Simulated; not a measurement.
**Li7Bi: further runs on a relaxed guess**

Method: DFT PBE, scalar-relativistic, plane waves, PAW.

## (1) Starting point

The structure is cubic, space group Fm-3m (No. 225). Conventional cell: a = 8.606 Å, b = 8.606 Å, c = 8.606 Å, α = 90.00°, β = 90.00°, γ = 90.00°. Around Li (site symmetry mmm) lie 10 Li at 3.04 Å and 2 Bi at 3.04 Å. Li (site symmetry m-3m) has 12 Li at 3.04 Å as nearest neighbours. Bi (site symmetry m-3m) is surrounded by 12 Li at 3.04 Å.

As a file:

```xyz
8
Lattice="0.0000 4.3028 4.3028 4.3028 0.0000 4.3028 4.3028 4.3028 0.0000" Properties=species:S:1:pos:R:3 pbc="T T T"
Li    0.0000    2.1514    2.1514
Li    4.3028    2.1514    2.1514
Li    2.1514    0.0000    2.1514
Li    2.1514    4.3028    2.1514
Li    2.1514    2.1514    0.0000
Li    2.1514    2.1514    4.3028
Li    4.3028    4.3028    4.3028
Bi    0.0000    0.0000    0.0000
```

It is the end of an earlier relaxation with the same method, starting from a generated guess, and another structure or a mixture of phases may lie lower. At a tolerance of 0.05 Å it has space group Fm-3m (No. 225); it has 19.91 Å³/atom, an uncorrected energy of -0.19 eV/atom over the elements.

## (2) Static run: bands, density of states and charges

input.yaml

```yaml
crystal:
  lattice:
    - [0.0, 4.3027546297, 4.3027546297]
    - [4.3027546297, 0.0, 4.3027546297]
    - [4.3027546297, 4.3027546297, 0.0]
  atoms:
    - { symbol: Li, position: [0.5, 0.0, 0.0] }
    - { symbol: Li, position: [0.0, 0.5, 0.5] }
    - { symbol: Li, position: [0.0, 0.5, 0.0] }
    - { symbol: Li, position: [0.5, 0.0, 0.5] }
    - { symbol: Li, position: [0.0, 0.0, 0.5] }
    - { symbol: Li, position: [0.5, 0.5, 0.0] }
    - { symbol: Li, position: [0.5, 0.5, 0.5] }
    - { symbol: Bi, position: [0.0, 0.0, 0.0] }
basis:
  ecutwfc: 420
kpoints:
  mp_grid: { grid: [8, 8, 8] }
  band_path:
    path:
      - [[0.0, 0.0, 0.0], [0.5, 0.0, 0.5], [0.625, 0.25, 0.625]]
      - [[0.375, 0.375, 0.75], [0.0, 0.0, 0.0], [0.5, 0.5, 0.5], [0.5, 0.25, 0.75], [0.5, 0.0, 0.5]]
    npoints: 14
hamiltonian:
  xc: pbe
scf:
  occupations: { method: gaussian, width: 0.1 }
  n_extra_bands: 20
output:
  forces: true
  stress: true
  eigenvalues: true
  populations: true
  dos: { projected: true, de: 0.02, nscf_kmesh: { grid: [10, 10, 10] } }
  bader: true
  write_density: true
  write_potential: true
  elf: true
  volumetric_format: npy
```

Launch:

```sh
> dft run input.yaml --threads 1 --pin off --max-ram 2048MiB --backend cpu --events-out ev --progress --plain --runs-dir out
```

**Question.** How long does this run take on 1 thread of Arm Neoverse V2, shared host, and how much memory does it need?

About 2 min, with a peak of 0.63 GiB.
